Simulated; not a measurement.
**Sn4SeS3: what a guessed cell relaxes into**

Aim: relax a trial structure of Sn4SeS3 and see where it ends.

Program: an electronic-structure code. Level of theory: DFT PBE, scalar-relativistic, plane waves, PAW. These are calculated values, not measurements.

## Step 1: The starting structure

Symmetry: R-3m, No. 166, trigonal system. Conventional cell: a = 4.212 Å, b = 4.212 Å, c = 41.270 Å, α = 90.00°, β = 90.00°, γ = 120.00°. Sn (site symmetry 3m) has 3 Se at 2.98 Å and 3 S at 2.98 Å as nearest neighbours. Sn (site symmetry 3m) is surrounded by 6 S at 2.98 Å. Se (site symmetry -3m) is surrounded by 6 Sn at 2.98 Å. S (site symmetry 3m) is surrounded by 6 Sn at 2.98 Å. S (site symmetry -3m) is surrounded by 6 Sn at 2.98 Å.

Coordinates:

```xyz
8
Lattice="2.1060 1.2159 13.7566 -2.1060 1.2159 13.7566 0.0000 -2.4319 13.7566" Properties=species:S:1:pos:R:3 pbc="T T T"
Sn    0.0000    0.0000   25.7937
Sn    0.0000    0.0000   36.1112
Sn    0.0000    0.0000    5.1587
Sn    0.0000    0.0000   15.4762
Se    0.0000    0.0000    0.0000
S     0.0000    0.0000   10.3175
S     0.0000    0.0000   20.6349
S     0.0000    0.0000   30.9524
```

The start is an ordering of an alloy on its end members' structure types: elements ordered on the sites of the SnSe type, S/Se on Se (R-3m, No. 166).

## Step 2: The guess as it stands, on a coarse mesh

Contents of input.yaml:

```yaml
crystal:
  lattice:
    - [2.10604521, 1.21592577, 13.75662968]
    - [-2.10604521, 1.21592577, 13.75662968]
    - [0.0, -2.43185153, 13.75662968]
  atoms:
    - { symbol: Sn, position: [0.625, 0.625, 0.625] }
    - { symbol: Sn, position: [0.875, 0.875, 0.875] }
    - { symbol: Sn, position: [0.125, 0.125, 0.125] }
    - { symbol: Sn, position: [0.375, 0.375, 0.375] }
    - { symbol: Se, position: [0.0, 0.0, 0.0] }
    - { symbol: S, position: [0.25, 0.25, 0.25] }
    - { symbol: S, position: [0.5, 0.5, 0.5] }
    - { symbol: S, position: [0.75, 0.75, 0.75] }
basis:
  ecutwfc: 420
kpoints:
  mp_grid: { grid: [6, 6, 6] }
hamiltonian:
  xc: pbe
scf:
  occupations: { method: gaussian, width: 0.1 }
  lower_state_search: "off"
output:
  forces: true
  stress: true
  eigenvalues: true
```

Launch:

```
> dft run input.yaml --threads 1 --pin off --max-ram 2560MiB --backend cpu --events-out ev --progress --plain --runs-dir out
```

Standard output (excerpt; [...] marks lines left out):

```text
Warning: RAYON_NUM_THREADS=1 ignored (pool sized by the plan → 1); use --threads N
[...]
Pseudopotentials: kind: paw
Pseudopotential: Sn, paw, valence charge 14, recommended cutoff 420 eV (normal), Sn.paw
Pseudopotential: Se, paw, valence charge 16, recommended cutoff 420 eV (normal), Se.paw
Pseudopotential: S, paw, valence charge 6, recommended cutoff 420 eV (normal), S.paw
Functional definition: PBE
[...]
Crystal: 8 atoms, lattice volume = 211.367 Å³
Basis set: ecut = 420 eV, 4137 PW (Γ), FFT grids on a1−a3, a2−a3, a3, exchange–correlation on 60×60×192 points (8 copies of the dense FFT grid, shifted against one another)
Bands: 54, of which v1, the nominal top of the filled ones, is band 45 counted from 1 (44 counted from 0)
Symmetry: 12 space group operations
Space group: R-3m (ITA 166), of the structure as read, at distance tolerance 6.0e-5 Å
k-points: 32 of 216
[...]
SCF iter   1: F=—  HF=-32275.372810 eV  |F-HF|=—  |Δ(HF+E_count)|=         —  Δρ=6.47e-4  dr2=1.11e-3  ethr=1.77e-3  ⟨swp⟩=6.0  Hψ=6543  notcnv=0
[...]
SCF iter   7: F=-32275.370332 eV  HF=-32275.370332 eV  |F-HF|=1.47e-8  |Δ(HF+E_count)|=   1.98e-7  Δρ=2.34e-6  dr2=2.26e-8  ethr=1.11e-10  ⟨swp⟩=9.2  Hψ=7512  notcnv=0
[...]
SCF converged after 7 iterations
Free energy (F): -32275.370332 eV
[...]
E sigma→0 (E₀):  -32275.369622 eV
Entropy (-TS):   -0.001419 eV (-0.177 meV/atom)
Fermi energy:    8.251828 eV
[...]
--- Forces (eV/Å), atoms counted from 1 ---
  atom   1  Sn    -0.00000000    -0.00000000    -0.52227470
  atom   2  Sn     0.00000000     0.00000000     0.01060225
  atom   3  Sn    -0.00000000    -0.00000000    -0.01060225
  atom   4  Sn     0.00000000     0.00000000     0.52227470
  atom   5  Se    -0.00000000     0.00000000     0.00000000
  atom   6  S     -0.00000000    -0.00000000    -0.01479683
  atom   7  S     -0.00000000     0.00000000     0.00000000
  atom   8  S      0.00000000     0.00000000     0.01479683
[...]
--- Stress (GPa, compression-positive) ---
       -1.394878       0.000000      -0.000000
        0.000000      -1.394878      -0.000000
       -0.000000      -0.000000      -1.474256
  P = ⅓ Tr σ = -1.4213 GPa (-14.213 kbar)
--- Band table (eV; the first three rows and the last of 32) ---
[...]
```

Run time: 14 s. Hardware: 1 thread of Arm Neoverse V2, shared host; peak memory 0.59 GiB.

The probe gives pressure -1.4 GPa, largest force 0.52 eV/Å, gap on this mesh 0.19 eV. A cheap, loose relaxation comes first.

## Step 3: Coarse relaxation

input.yaml, as its differences from that of step 2:

```diff
@@ -27 +27,6 @@
   eigenvalues: true
+relax:
+  adjacent_minimum: "off"
+  f_tol: 0.04
+  max_steps: 70
+  cell: { stress_tol: 0.4 }
```

Launch:

```
> dft run input.yaml --threads 1 --pin off --max-ram 2560MiB --backend cpu --events-out ev --progress --plain --runs-dir out
```

Standard output:

```text
Warning: RAYON_NUM_THREADS=1 ignored (pool sized by the plan → 1); use --threads N
basis.fft_grid_basis auto: the FFT boxes are laid along the combinations [[1, 0, -1], [0, 1, -1], [0, 0, 1]] of the cell's own vectors, 4.212, 4.212 and 13.970 Å long. The dense box has 30×30×96 points. Along the cell's own vectors, as sized, it would have 96×96×96, 10.24 times as many. Of the 12 symmetry operations that the crystal satisfies within crystal.symmetry.tolerance (time reversal apart; of a slab, those that keep its plane) the dense box along the cell's own vectors carries 12, and the one as laid loses 8 of those. basis.fft_grid_basis: typed keeps the cell's own vectors: state it where this run's energies or levels are differenced outside the engine with another run's, or held beside a run that keeps those vectors.
Engine: dft, aarch64-unknown-linux-gnu
[... 5 set-up lines as earlier in the session ...]
  parameter kappa = 0.804
  parameter beta = 0.06672455060314922
  exchange = pbe_x(kappa = kappa, mu = beta*pi^2/3)
  correlation = pbe_c(beta = beta)
Crystal: 8 atoms, lattice volume = 211.367 Å³
Basis set: ecut = 420 eV, 4137 PW (Γ), FFT grids on a1−a3, a2−a3, a3, exchange–correlation on 60×60×192 points (8 copies of the dense FFT grid, shifted against one another)
Bands: 54, of which v1, the nominal top of the filled ones, is band 45 counted from 1 (44 counted from 0)
[... 2 set-up lines as earlier in the session ...]
k-points: 32 of 216
Non-local potential: Sn, projectors of the file, l = 0: 2, l = 1: 2, l = 2: 2, l = 3: 2
Non-local potential: Se, projectors of the file, l = 0: 2, l = 1: 2, l = 2: 3, l = 3: 1
Non-local potential: S, projectors of the file, l = 0: 2, l = 1: 2, l = 2: 2
PAW form: soft (Blöchl's): semilocal exchange-correlation on the pseudo side does not see the compensation charge
PAW one-centre angular grid: Sn, 590 points (default); XC on 64 Gauss nodes
PAW one-centre angular grid: Se, 590 points (default); XC on 64 Gauss nodes
PAW one-centre angular grid: S, 110 points (default); XC on 64 Gauss nodes
Initial density: superposition of atomic densities (neutral atoms: chi_scale 0, normalization atom), corrected by the library's trained network
Initial wavefunctions: pseudopotential atomic-orbital guess
Functional: x = pbe(κ = 0.804, μ = 0.2195149727645171), c = pbe(β = 0.06672455060314922)
SCF iter   1: F=—  HF=-32275.372810 eV  |F-HF|=—  |Δ(HF+E_count)|=         —  Δρ=6.47e-4  dr2=1.11e-3  ethr=1.77e-3  ⟨swp⟩=6.0  Hψ=6543  notcnv=0
preconditioner: auto → Resta (q_TF=auto, 2.366 Å⁻¹)  ε∞=3.0  [insulator: Δε(μ)=0.194 eV  Ē_g=16.118 eV  σ=0.100 eV  W_gap=0.83  n_scr=52 (ndim 8)  ℏωp=22.8 eV  f_vac=0.003  D(μ)=0.28/eV (n_scr^D=2)  ε∞_Penn≈3.0]
SCF iter   2: F=—  HF=-32275.370247 eV  |F-HF|=—  |Δ(HF+E_count)|=   2.56e-3  Δρ=4.37e-4  dr2=4.15e-4  ethr=1.23e-6  ⟨swp⟩=2.2  Hψ=3463  notcnv=0
SCF iter   3: F=—  HF=-32275.370258 eV  |F-HF|=—  |Δ(HF+E_count)|=   1.15e-5  Δρ=1.99e-4  dr2=9.39e-5  ethr=4.61e-7  ⟨swp⟩=2.0  Hψ=2890  notcnv=0
SCF iter   4: F=—  HF=-32275.370329 eV  |F-HF|=—  |Δ(HF+E_count)|=   7.07e-5  Δρ=6.48e-5  dr2=1.36e-5  ethr=1.04e-7  ⟨swp⟩=3.0  Hψ=3062  notcnv=0
SCF iter   5: F=—  HF=-32275.370333 eV  |F-HF|=—  |Δ(HF+E_count)|=   3.96e-6  Δρ=3.22e-5  dr2=1.75e-6  ethr=1.51e-8  ⟨swp⟩=2.0  Hψ=3050  notcnv=0
SCF iter   6: F=—  HF=-32275.370332 eV  |F-HF|=—  |Δ(HF+E_count)|=   7.64e-7  Δρ=1.62e-5  dr2=4.16e-7  ethr=1.95e-9  ⟨swp⟩=2.0  Hψ=2993  notcnv=0
SCF iter   7: F=-32275.370332 eV  HF=-32275.370332 eV  |F-HF|=1.48e-8  |Δ(HF+E_count)|=   1.98e-7  Δρ=2.36e-6  dr2=2.28e-8  ethr=1.11e-10  ⟨swp⟩=9.9  Hψ=8451  notcnv=0
SCF 1 converged in 7 iterations: F = -32275.370332 eV  dr2 = 2.28e-8
relax step   1: F+E_penalty+E_count = -32275.37033182 eV  Δ(F+E_penalty+E_count) = +0.000e0 eV  max|allowed force component| = 5.223e-1 eV/Å  Δτ_max = 0.0000 Å  P = -1.421 GPa  Ω = 211.367 Å³  (7 SCF iters, dr2 threshold 1.00e-7 eV, accepted)
Crystal: 8 atoms, lattice volume = 202.862 Å³
Basis set: ecut = 420 eV, 3903 PW (Γ), FFT grids on a1−a3, a2−a3, a3, exchange–correlation on 60×60×192 points (8 copies of the dense FFT grid, shifted against one another)
Initial density: handed on by an earlier stage of this run
Initial wavefunctions: those handed on with the density
iter 1 solved again at ethr=5.19e-5 eV; its pass at ethr=3.10e-3 eV (dr2=4.67e-2 eV) is discarded
SCF iter   1: F=—  HF=-32275.416110 eV  |F-HF|=—  |Δ(HF+E_count)|=         —  Δρ=4.45e-3  dr2=4.63e-2  ethr=5.19e-5  ⟨swp⟩=2.0  Hψ=8718  notcnv=0
preconditioner: auto → Resta (q_TF=auto, 2.383 Å⁻¹)  ε∞=3.1  [insulator: Δε(μ)=0.288 eV  Ē_g=16.252 eV  σ=0.100 eV  W_gap=0.96  n_scr=52 (ndim 8)  ℏωp=23.3 eV  f_vac=0.002  D(μ)=0.08/eV (n_scr^D=0)  ε∞_Penn≈3.1]
SCF iter   2: F=—  HF=-32275.409015 eV  |F-HF|=—  |Δ(HF+E_count)|=   7.09e-3  Δρ=2.33e-3  dr2=1.45e-2  ethr=5.14e-5  ⟨swp⟩=2.0  Hψ=2688  notcnv=0
SCF iter   3: F=—  HF=-32275.408063 eV  |F-HF|=—  |Δ(HF+E_count)|=   9.52e-4  Δρ=6.77e-4  dr2=3.09e-3  ethr=1.62e-5  ⟨swp⟩=2.0  Hψ=1956  notcnv=0
SCF iter   4: F=—  HF=-32275.407972 eV  |F-HF|=—  |Δ(HF+E_count)|=   9.12e-5  Δρ=1.79e-4  dr2=7.65e-5  ethr=3.44e-6  ⟨swp⟩=2.3  Hψ=2232  notcnv=0
SCF iter   5: F=—  HF=-32275.407973 eV  |F-HF|=—  |Δ(HF+E_count)|=   1.16e-6  Δρ=5.87e-5  dr2=1.08e-5  ethr=8.50e-8  ⟨swp⟩=2.0  Hψ=2482  notcnv=0
SCF iter   6: F=-32275.407979 eV  HF=-32275.407979 eV  |F-HF|=3.40e-7  |Δ(HF+E_count)|=   5.46e-6  Δρ=1.54e-5  dr2=7.81e-7  ethr=8.89e-10  ⟨swp⟩=6.1  Hψ=8749  notcnv=0
SCF 2 converged in 6 iterations: F = -32275.407979 eV  dr2 = 7.81e-7
relax step   2: F+E_penalty+E_count = -32275.40797916 eV  Δ(F+E_penalty+E_count) = -3.765e-2 eV  max|allowed force component| = 5.497e-1 eV/Å  Δτ_max = 0.1946 Å  P = +0.514 GPa  Ω = 202.862 Å³  energy of the carried Pulay correction = +1.144e-3 eV  (6 SCF iters, dr2 threshold 8.00e-7 eV, accepted)
Crystal: 8 atoms, lattice volume = 205.433 Å³
Basis set: ecut = 420 eV, 3951 PW (Γ), FFT grids on a1−a3, a2−a3, a3, exchange–correlation on 60×60×192 points (8 copies of the dense FFT grid, shifted against one another)
iter 1 solved again at ethr=1.25e-5 eV; its pass at ethr=3.10e-3 eV (dr2=1.12e-2 eV) is discarded
SCF iter   1: F=—  HF=-32275.458515 eV  |F-HF|=—  |Δ(HF+E_count)|=         —  Δρ=1.90e-3  dr2=1.07e-2  ethr=1.25e-5  ⟨swp⟩=2.0  Hψ=9495  notcnv=0
preconditioner: auto → Resta (q_TF=auto, 2.378 Å⁻¹)  ε∞=3.0  [insulator: Δε(μ)=0.241 eV  Ē_g=16.197 eV  σ=0.100 eV  W_gap=0.91  n_scr=52 (ndim 8)  ℏωp=23.2 eV  f_vac=0.001  D(μ)=0.15/eV (n_scr^D=0)  ε∞_Penn≈3.0]
SCF iter   2: F=—  HF=-32275.456738 eV  |F-HF|=—  |Δ(HF+E_count)|=   1.78e-3  Δρ=1.03e-3  dr2=3.24e-3  ethr=1.19e-5  ⟨swp⟩=1.3  Hψ=1745  notcnv=0
SCF iter   3: F=—  HF=-32275.456366 eV  |F-HF|=—  |Δ(HF+E_count)|=   3.73e-4  Δρ=1.81e-4  dr2=1.01e-4  ethr=3.60e-6  ⟨swp⟩=2.1  Hψ=2204  notcnv=0
SCF iter   4: F=—  HF=-32275.456255 eV  |F-HF|=—  |Δ(HF+E_count)|=   1.10e-4  Δρ=7.13e-5  dr2=2.70e-5  ethr=1.12e-7  ⟨swp⟩=2.1  Hψ=2798  notcnv=0
SCF iter   5: F=—  HF=-32275.456260 eV  |F-HF|=—  |Δ(HF+E_count)|=   4.59e-6  Δρ=2.05e-5  dr2=3.73e-6  ethr=3.00e-8  ⟨swp⟩=2.0  Hψ=2536  notcnv=0
SCF iter   6: F=-32275.456261 eV  HF=-32275.456261 eV  |F-HF|=1.80e-8  |Δ(HF+E_count)|=   7.45e-7  Δρ=8.06e-6  dr2=2.45e-7  ethr=8.89e-10  ⟨swp⟩=7.4  Hψ=7219  notcnv=0
SCF 3 converged in 6 iterations: F = -32275.456261 eV  dr2 = 2.45e-7
relax step   3: F+E_penalty+E_count = -32275.45626077 eV  Δ(F+E_penalty+E_count) = -4.828e-2 eV  max|allowed force component| = 2.343e-2 eV/Å  Δτ_max = 0.0883 Å  P = -0.167 GPa  Ω = 205.433 Å³  energy of the carried Pulay correction = +7.931e-4 eV  (6 SCF iters, dr2 threshold 8.00e-7 eV, accepted)
Initial wavefunctions: pseudopotential atomic-orbital guess (no wavefunctions were taken with the density)
iter 1 solved again at ethr=1.93e-7 eV; its pass at ethr=3.10e-3 eV (dr2=1.74e-4 eV) is discarded
SCF iter   1: F=—  HF=-32275.455596 eV  |F-HF|=—  |Δ(HF+E_count)|=         —  Δρ=2.41e-5  dr2=4.03e-7  ethr=1.93e-7  ⟨swp⟩=3.1  Hψ=10513  notcnv=0
preconditioner: auto → Resta (q_TF=auto, 2.378 Å⁻¹)  ε∞=3.0  [insulator: Δε(μ)=0.243 eV  Ē_g=16.201 eV  σ=0.100 eV  W_gap=0.91  n_scr=52 (ndim 8)  ℏωp=23.2 eV  f_vac=0.001  D(μ)=0.15/eV (n_scr^D=0)  ε∞_Penn≈3.0]
SCF iter   2: F=—  HF=-32275.455447 eV  |F-HF|=—  |Δ(HF+E_count)|=   1.49e-4  Δρ=1.23e-5  dr2=8.46e-8  ethr=4.48e-10  ⟨swp⟩=2.6  Hψ=3214  notcnv=0
SCF iter   3: F=—  HF=-32275.455447 eV  |F-HF|=—  |Δ(HF+E_count)|=   1.73e-7  Δρ=3.30e-6  dr2=1.47e-8  ethr=9.40e-11  ⟨swp⟩=2.0  Hψ=3008  notcnv=0
iter 4 did not close the SCF: its close was put off for the readings that it lacked (scf_convergence_deferred on its scf_iter line)
SCF iter   4: F=-32275.455447 eV  HF=-32275.455447 eV  |F-HF|=1.55e-9  |Δ(HF+E_count)|=   2.10e-8  Δρ=6.80e-7  dr2=1.43e-9  ethr=1.64e-11  ⟨swp⟩=2.0  Hψ=3168  notcnv=0
iter 5 did not close the SCF: its close was put off for the readings that it lacked (scf_convergence_deferred on its scf_iter line)
SCF iter   5: F=-32275.455447 eV  HF=-32275.455447 eV  |F-HF|=2.58e-10  |Δ(HF+E_count)|=   1.83e-9  Δρ=3.11e-7  dr2=1.96e-10  ethr=1.59e-12  ⟨swp⟩=2.0  Hψ=3168  notcnv=0
SCF iter   6: F=-32275.455447 eV  HF=-32275.455447 eV  |F-HF|=1.09e-11  |Δ(HF+E_count)|=  3.13e-10  Δρ=5.86e-8  dr2=1.56e-11  ethr=1.00e-12  ⟨swp⟩=2.1  Hψ=5210  notcnv=0
SCF 4 converged in 6 iterations: F = -32275.455447 eV  dr2 = 1.56e-11
relax step   4: F+E_penalty+E_count = -32275.45544747 eV  Δ(F+E_penalty+E_count) = +8.133e-4 eV  max|allowed force component| = 2.341e-2 eV/Å  Δτ_max = 0.0000 Å  P = -0.167 GPa  Ω = 205.433 Å³  stress off target by 2.03e-1 GPa  SCF on the basis re-selected at this cell (its energy is not comparable with the rows above)  (6 SCF iters)
basis re-selected at this cell: Δ(F+E_penalty+E_count) = +8.133e-4 eV, ΔP = +0.000 GPa vs the last step (what re-selecting the basis moved, of the pressure what is left beyond the Pulay correction that the steps carried, after the strain that the cell walked since its last selection, with what the two solves' SCF thresholds leave and, on support functions, any second-order correction that the steps lacked; it is no measure of the basis error at this ecutwfc). This SCF's stress stands 2.03e-1 GPa from its target on what of the cell is left free (relax.cell.stress_tol is 4.00e-1 GPa) and its largest allowed force component is 2.34e-2 eV/Å (relax.f_tol is 4.00e-2 eV/Å): within both
SCF converged after 6 iterations
Free energy (F): -32275.455447 eV
Harris-Foulkes:  -32275.455447 eV  (|F-HF|=1.09e-11)
Internal energy: -32275.454694 eV  (E = F + TS)
E sigma→0 (E₀):  -32275.455071 eV
Entropy (-TS):   -0.000753 eV (-0.094 meV/atom)
Fermi energy:    8.671389 eV
--- Per-component energies (eV) ---
  E_band       = -806.687878
  E_kinetic    = 1173.738728
  E_local      = -7245.078857  (includes V_loc(G=0)·N_el)
  E_nonlocal   = -641.804871
  E_hartree    = 3921.287718
  E_xc         = -1928.056464
  E_vxc        = -745.569706  (∫ρ·V_xc dr)
  E_paw        = -20241.130176  (= ΣΔE_a)
  E_vpaw       = -1190.547983  (= ΣTr[D̂ρ^β])
  E_aug_tail   = -0.000615  (compensation charges beyond the density's cutoff)
  E_ewald      = -7314.410158
  E_smearing   = -0.000753  (= −TS)
  E_closure    = 0.000000  (closes the sum)
  Σ components = -32275.455447   (vs F -32275.455447, Δ=0.00e0)
--- Forces (eV/Å), atoms counted from 1 ---
  atom   1  Sn    -0.00000000     0.00000000     0.01045146
  atom   2  Sn    -0.00000000     0.00000000     0.02341249
  atom   3  Sn     0.00000000    -0.00000000    -0.02341249
  atom   4  Sn     0.00000000    -0.00000000    -0.01045146
  atom   5  Se    -0.00000000     0.00000000     0.00000000
  atom   6  S      0.00000000    -0.00000000    -0.00796499
  atom   7  S     -0.00000000     0.00000000     0.00000000
  atom   8  S     -0.00000000     0.00000000     0.00796499
  max |Σ_I F_I| component: 4.04e-28 eV/Å
--- Stress (GPa, compression-positive) ---
       -0.202654       0.000000      -0.000000
        0.000000      -0.202654       0.000000
       -0.000000       0.000000      -0.094821
  P = ⅓ Tr σ = -0.1667 GPa (-1.667 kbar)
--- Band table (eV; the first three rows and the last of 32) ---
  k-point 0: bands = ["-39.1938", "-39.1907", "-39.1907", "-39.1772", "-39.1772", "-13.2001", "-13.2001", "-13.1988", "-13.1979", "-13.1979", "-13.1978", "-13.1923", "-13.1923", "-13.1860", "-13.1860", "-13.1809", "-13.1809", "-13.1788", "-13.1788", "-13.1748", "-13.1730", "-13.1679", "-13.1679", "-13.1639", "-13.1639", "-5.3501", "-4.9531", "-4.8707", "-4.3184", "0.3977", "1.7532", "1.7830", "3.4900", "5.9160", "5.9160", "5.9779", "5.9779", "6.0533", "6.0533", "6.0633", "6.5714", "6.5714", "7.3510", "7.3674", "8.4636", "8.9721", "9.8382", "9.8382", "10.6767", "10.7047", "10.9901", "10.9901", "11.1122", "11.1122"]
  k-point 1: bands = ["-39.1938", "-39.1907", "-39.1907", "-39.1772", "-39.1772", "-13.2034", "-13.1999", "-13.1977", "-13.1965", "-13.1963", "-13.1953", "-13.1936", "-13.1915", "-13.1878", "-13.1855", "-13.1834", "-13.1802", "-13.1772", "-13.1749", "-13.1724", "-13.1719", "-13.1684", "-13.1682", "-13.1665", "-13.1638", "-5.1680", "-4.8122", "-4.7015", "-4.2204", "0.6694", "1.5149", "1.8621", "2.5979", "4.9032", "5.0641", "5.4178", "5.5739", "5.7359", "5.9779", "6.0776", "6.5020", "6.8547", "7.2194", "7.3360", "8.0977", "9.5194", "9.7848", "10.0942", "10.3375", "10.6066", "11.3745", "11.7965", "12.0820", "12.1225"]
  k-point 2: bands = ["-39.1937", "-39.1907", "-39.1907", "-39.1772", "-39.1771", "-13.2127", "-13.2045", "-13.2030", "-13.1980", "-13.1953", "-13.1928", "-13.1887", "-13.1876", "-13.1859", "-13.1841", "-13.1838", "-13.1835", "-13.1759", "-13.1713", "-13.1707", "-13.1678", "-13.1663", "-13.1648", "-13.1631", "-13.1625", "-4.7118", "-4.4521", "-4.3509", "-4.0420", "0.8555", "1.2904", "1.4183", "1.8861", "3.4335", "4.8095", "4.9015", "5.0016", "5.1624", "5.1957", "5.8279", "5.9614", "6.0233", "6.2531", "7.7947", "7.9709", "9.3512", "9.6288", "10.2142", "11.1084", "11.1488", "11.4710", "11.8629", "11.9931", "12.0213"]
  k-point 31: bands = ["-39.1938", "-39.1907", "-39.1907", "-39.1772", "-39.1772", "-13.2000", "-13.2000", "-13.1988", "-13.1979", "-13.1979", "-13.1978", "-13.1923", "-13.1923", "-13.1863", "-13.1863", "-13.1811", "-13.1811", "-13.1785", "-13.1785", "-13.1748", "-13.1730", "-13.1675", "-13.1675", "-13.1642", "-13.1642", "-5.2538", "-5.2103", "-4.5673", "-4.4662", "0.7536", "0.8460", "2.8611", "2.8970", "5.9148", "5.9148", "5.9782", "5.9782", "6.0556", "6.0556", "6.5447", "6.5687", "6.5687", "6.5765", "7.9933", "8.0474", "9.5512", "9.6232", "10.1105", "10.1105", "10.2243", "10.2243", "12.0712", "12.0996", "12.1683"]
--- Relaxed structure (3 steps of the walk, 3 accepted, 1 SCFs on fresh bases) ---
  F+E_penalty+E_count = -32275.45544747 eV   max|allowed force component| = 2.341e-2 eV/Å   (the final SCF, on the basis selected at the relaxed cell)
  cell:  # Å, volume = 205.4326 Å³
    - [2.0896565201612387, 1.2064637560743288, 13.58091045502062]
    - [-2.0896565201612387, 1.2064637560743288, 13.58091045502062]
    - [-1.0919865960299868e-34, -2.4129275072125225, 13.580910455459122]
  atoms:
    - { symbol: Sn, position: [0.6224235509732011, 0.6224235509732011, 0.622423550973201] }
    - { symbol: Sn, position: [0.8740974863940826, 0.8740974863940826, 0.8740974863940827] }
    - { symbol: Sn, position: [0.1259025136059174, 0.1259025136059174, 0.1259025136059174] }
    - { symbol: Sn, position: [0.3775764490267989, 0.3775764490267989, 0.3775764490267989] }
    - { symbol: Se, position: [-4.203363565325285e-20, -4.2033635653250794e-20, -4.203363540750274e-20] }
    - { symbol: S, position: [0.2482801202159924, 0.2482801202159924, 0.2482801202159924] }
    - { symbol: S, position: [0.5, 0.5, 0.49999999999999994] }
    - { symbol: S, position: [0.7517198797840074, 0.7517198797840074, 0.7517198797840074] }
```

It took 69 s on 1 thread of Arm Neoverse V2, shared host; peak memory 0.61 GiB.

Relaxation path:

```
step  energy from step 1 (eV/cell)  largest force component (eV/Å)  pressure (GPa)  volume (Å³)
   1                        0.0000                          0.5223           -1.42       211.37
   2                       -0.0376                          0.5497            0.51       202.86
   3                       -0.0859                          0.0234           -0.17       205.43
   4                       -0.0851                          0.0234           -0.17       205.43
```

Step 1 is the start. Step 4 repeats the geometry before it on a plane-wave basis chosen anew for that cell, so its energy need not be comparable with the rows above.

Lengths and angles in the start's conventional setting:

|  | before | after | change |
| --- | --- | --- | --- |
| a (Å) | 4.212 | 4.179 | -0.8 % |
| b (Å) | 4.212 | 4.179 | -0.8 % |
| c (Å) | 41.270 | 40.743 | -1.3 % |
| volume (Å³/atom) | 26.42 | 25.68 | -2.8 % |
| shortest distance (Å) | 2.978 | 2.929 | -1.6 % |
| space group (0.01 Å) | R-3m | R-3m | same |

Forces and stress were held to the start's 12 operations: a distortion of lower symmetry was not tested.

[end of part 1 of 2]
